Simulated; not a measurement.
# BrClSi: rigid scan of one bond length, by script

How does the energy of BrClSi change as one bond is stretched? A script is to give a rigid scan of one bond length; the system is BrClSi. SMILES: Cl[Si]Br.

All numbers are computed with an electronic-structure code, driven from Python. Level of theory: Hartree-Fock/def2-SVP.

**1. Starting point**

Bond lengths: Cl1–Si2 2.065 Å, Si2–Br3 2.200 Å. Angles: Cl1–Si2–Br3 107.6°.

The script holds or builds the structure itself.

**2. The script**

The input, brclsi_scan.py:

```python
"""Potential curve of BrClSi along one bond."""

import dft
import matplotlib.pyplot as plt
import numpy as np

SETTINGS = {
    "basis": "def2-SVP",
    "functional": "hf",
}

geometry_ang = [
    ("Cl", [0.7018, 1.48, 0.5362]),
    ("Si", [-0.7103, 0.266, -0.3569]),
    ("Br", [-0.0024, -1.8108, -0.1926]),
]
brclsi = dft.Crystal.molecule()
for symbol, xyz in geometry_ang:
    brclsi = brclsi.atom(symbol, xyz)

symbols = [site.symbol for site in brclsi.cartesian_sites]
start = np.array([site.position_ang for site in brclsi.cartesian_sites])
axis = (start[0] - start[1]) / np.linalg.norm(start[0] - start[1])
moving = [0]
lengths, energies = [1.817, 1.9, 1.983, 2.065, 2.148, 2.231, 2.313, 2.437], []
for length in lengths:
    xyz = start.copy()
    xyz[moving] += (length - np.linalg.norm(start[0] - start[1])) * axis
    point = dft.Crystal.molecule()
    for symbol, place in zip(symbols, xyz):
        point = point.atom(symbol, place.tolist())
    calculation = (
        point.calculation()
        .basis(gaussian=SETTINGS["basis"])
        .functional(SETTINGS["functional"])
    )
    summary = calculation.run().report
    energies.append(summary["free_energy_ev"])
    print(f"r = {length:6.3f} A  E = {energies[-1]:.5f} eV  <S^2> = {abs(summary['mean_field']['state']['spin_squared']):.3f}")

# quartic fit about the minimum
fit = np.polynomial.Polynomial.fit(lengths, np.array(energies) - min(energies), 4).convert()
roots = [r.real for r in fit.deriv().roots() if abs(r.imag) < 1e-9 and fit.deriv(2)(r.real) > 0]
r_e = min(roots, key=lambda r: abs(r - lengths[int(np.argmin(energies))]))
print(f"minimum of the fit at {r_e:.4f} A, force constant {fit.deriv(2)(r_e):.2f} eV/A^2")
plt.figure(figsize=(4.5, 3))
plt.plot(lengths, np.array(energies) - min(energies), "o-")
plt.xlabel("bond length (A)")
plt.ylabel("E - E(min) (eV)")
plt.tight_layout()
plt.savefig("scan.png", dpi=100)
```

**3. The input behind the calls**

The engine receives this input (first run):

```yaml
crystal:
  periodic: [false, false, false]
  atoms:
    - { symbol: Cl, position_ang: [0.5320327999529482, 1.3340490185842924, 0.4288286478563686] }
    - { symbol: Si, position_ang: [-0.7103, 0.266, -0.3569] }
    - { symbol: Br, position_ang: [-0.0024, -1.8108, -0.1926] }
basis:
  gaussian:
    orbitals: def2-SVP
hamiltonian:
  xc: hf
```

**4. The run**

Launch:

```bash
> python brclsi_scan.py
```

Output:

```text
r =  1.817 A  E = -90350.53547 eV  <S^2> = 0.000
r =  1.900 A  E = -90351.08526 eV  <S^2> = 0.000
r =  1.983 A  E = -90351.37328 eV  <S^2> = 0.000
r =  2.065 A  E = -90351.47729 eV  <S^2> = 0.000
r =  2.148 A  E = -90351.45572 eV  <S^2> = 0.000
r =  2.231 A  E = -90351.34726 eV  <S^2> = 0.000
r =  2.313 A  E = -90351.18365 eV  <S^2> = 0.000
r =  2.437 A  E = -90350.87341 eV  <S^2> = 0.000
minimum of the fit at 2.0875 A, force constant 16.72 eV/A^2
```

Run time: 5.9 s. Hardware: 1 thread of Arm Neoverse V1, shared host; peak memory 0.22 GiB.

**5. Inputs of later runs**

The engine's inputs for some of the other runs:

Run 5, against run 1:

```diff
@@ -4 +4 @@
-    - { symbol: Cl, position_ang: [0.5320327999529482, 1.3340490185842924, 0.4288286478563686] }
+    - { symbol: Cl, position_ang: [0.7583465901480093, 1.5286138095316786, 0.5719635859083544] }
```

Run 7, against run 1:

```diff
@@ -4 +4 @@
-    - { symbol: Cl, position_ang: [0.5320327999529482, 1.3340490185842924, 0.4288286478563686] }
+    - { symbol: Cl, position_ang: [0.8711616215141275, 1.6256023004873243, 0.6433148390158396] }
```

Run 8, against run 1:

```diff
@@ -4 +4 @@
-    - { symbol: Cl, position_ang: [0.5320327999529482, 1.3340490185842924, 0.4288286478563686] }
+    - { symbol: Cl, position_ang: [0.955943826904422, 1.6984906209630821, 0.6969363868057072] }
```

**6. What each run gave**

From the records of these 8 runs:

```
run  distance (Å)  energy from run 4 (eV)  SCF cycles  CPU time (s)
  1          1.82                  0.9418          12          0.58
  2          1.90                  0.3920          12          0.57
  3          1.98                  0.1040          12          0.57
  4          2.06                  0.0000          12          0.58
  5          2.15                  0.0216          12          0.58
  6          2.23                  0.1300          12          0.58
  7          2.31                  0.2936          14          0.58
  8          2.44                  0.6039          14          0.59
```

**7. What came out**

| quantity | value |
| --- | --- |
| bond length at the fit's minimum | 2.0875 Å |
| runs compared | 8 |
| range of energy | 0.942 eV |
| lowest point, distance (Å) | 2.06 |

What this shows: The lowest point, at 2.06, lies inside the range. The ends stand 0.942 and 0.604 eV above it. The distance scanned is the script's pair 1, 0. The rest of the molecule is held rigid at a force-field or estimated start geometry, and the basis set is modest; single-reference methods fail as a bond breaks. The orbitals are restricted, so S² is zero by construction.
